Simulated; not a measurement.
# GdTa3O: from a guess to a relaxed structure

Where does this trial cell of GdTa3O go when cell and atoms are let free?

Method: DFT PBE, scalar-relativistic, plane waves, PAW.

### Step 1. The starting structure

The structure is hexagonal, space group P-6m2 (No. 187). The conventional cell has a = 4.475 Å, b = 4.475 Å, c = 5.465 Å, α = 90.00°, β = 90.00°, γ = 120.00°. Around Gd (site symmetry -6m2) lie 3 O at 2.58 Å and 8 Ta at 2.73 to 2.93 Å. Ta (site symmetry 3m) has 5 Ta at 2.68 to 2.91 Å and 3 O at 2.93 Å and 3 Gd at 2.93 Å as nearest neighbours. Around Ta (site symmetry -6m2) lie 2 Gd at 2.73 Å and 6 Ta at 2.91 Å. O (site symmetry -6m2) is surrounded by 3 Gd at 2.58 Å and 6 Ta at 2.93 Å.

As a file:

```xyz
5
Lattice="4.4752 0.0000 0.0000 -2.2376 3.8756 0.0000 0.0000 0.0000 5.4649" Properties=species:S:1:pos:R:3 pbc="T T T"
Gd    0.0000    2.5838    0.0000
Ta    0.0000    0.0000    1.3909
Ta    0.0000    0.0000    4.0740
Ta    0.0000    2.5838    2.7325
O     2.2376    1.2919    0.0000
```

A structure generator made this guess: random cell by space group and Wyckoff sites (P-6m2, No. 187). Its size is a rough estimate.

### Step 2. A first look at the guess

Input file input.yaml:

```yaml
crystal:
  lattice:
    - [4.47519083, 0.0, 0.0]
    - [-2.23759542, 3.87562895, 0.0]
    - [0.0, 0.0, 5.46491273]
  atoms:
    - { symbol: Gd, position: [0.33333333, 0.66666667, 0.0], spin: 7.0 }
    - { symbol: Ta, position: [0.0, 0.0, 0.25451119] }
    - { symbol: Ta, position: [0.0, 0.0, 0.74548881] }
    - { symbol: Ta, position: [0.33333333, 0.66666667, 0.5] }
    - { symbol: O, position: [0.66666667, 0.33333333, 0.0] }
basis:
  ecutwfc: 420
kpoints:
  mp_grid: { grid: [6, 6, 4] }
hamiltonian:
  xc: pbe
scf:
  occupations: { method: gaussian, width: 0.1 }
  lower_state_search: "off"
output:
  forces: true
  stress: true
  eigenvalues: true
  populations: true
magnetization:
  spin_polarized: true
```

Run with:

```
dft run input.yaml --threads 1 --pin off --max-ram 2560MiB --backend cpu --events-out ev --progress --plain --runs-dir out
```

The program printed (excerpt; [...] marks lines left out):

```text
[...]
SCF converged after 18 iterations
Magnetization: 7.0001 μB (35.0001 up, 27.9999 down)
Absolute magnetization: 7.3758 μB (∫|ρ↑−ρ↓|, with the PAW one-centre terms)
Spin contamination: 0.2580 ħ² per cell (⟨S²⟩ above its minimum at these occupations)
Per-site moments (μB) at R_I (Å): [(6.806497096416923, 1.0657979606399355), (0.048410123414452465, 1.1067993113442798), (0.04841012341445194, 1.1067993113442798), (-0.06022008063288665, 1.1271382505625), (-0.04961006027556374, 1.0657979606399355)]
Free energy (F): -39690.272488 eV
[...]
E sigma→0 (E₀):  -39690.256066 eV
Entropy (-TS):   -0.032844 eV (-6.569 meV/atom)
Fermi energy:    15.186997 eV
[...]
  atom   2  Ta     0.00000000    -0.00000000     3.41884204
  atom   3  Ta    -0.00000000    -0.00000000    -3.41884204
  atom   4  Ta     0.00000000    -0.00000000     0.00000000
  atom   5  O     -0.00000000     0.00000000    -0.00000000
[...]
--- Stress (GPa, compression-positive) ---
       -0.248835       0.000000       0.000000
        0.000000      -0.248835      -0.000000
        0.000000      -0.000000      15.754537
  P = ⅓ Tr σ = 5.0856 GPa (50.856 kbar)
--- Band table (eV; the first three rows and the last of 42) ---
[...]
--- Löwdin populations: 5 sites ---
  site symbol       q [e]    m [muB]
     0     Gd     18.2480     7.0356
     1     Ta     12.6353     0.0654
     2     Ta     12.6353     0.0654
     3     Ta     12.6484    -0.1044
     4      O      6.6122    -0.0515
  spilling = 0.003503 (of n_electrons = 63.000000)
```

Run time: 29 s. Hardware: 1 thread of Intel Xeon Platinum 8259CL at 2.50GHz (Skylake/Cascade Lake), shared host; peak memory 0.48 GiB.

Per atom:

| atom | moment in the atom's sphere (μB) | Löwdin electrons |
| --- | --- | --- |
| Gd1 | 6.81 | 18.25 |
| Ta2 | 0.05 | 12.64 |
| Ta3 | 0.05 | 12.64 |
| Ta4 | -0.06 | 12.65 |
| O5 | -0.05 | 6.61 |

The Löwdin counts miss 0.22 of the 63 electrons, which the atomic orbitals do not span, so they are no charges.

From the probe: pressure 5.1 GPa, largest force 3.42 eV/Å, gap on this mesh none (metal). A guess like this is first relaxed loosely on the coarse mesh.

(Continued in part 2 of 3.)
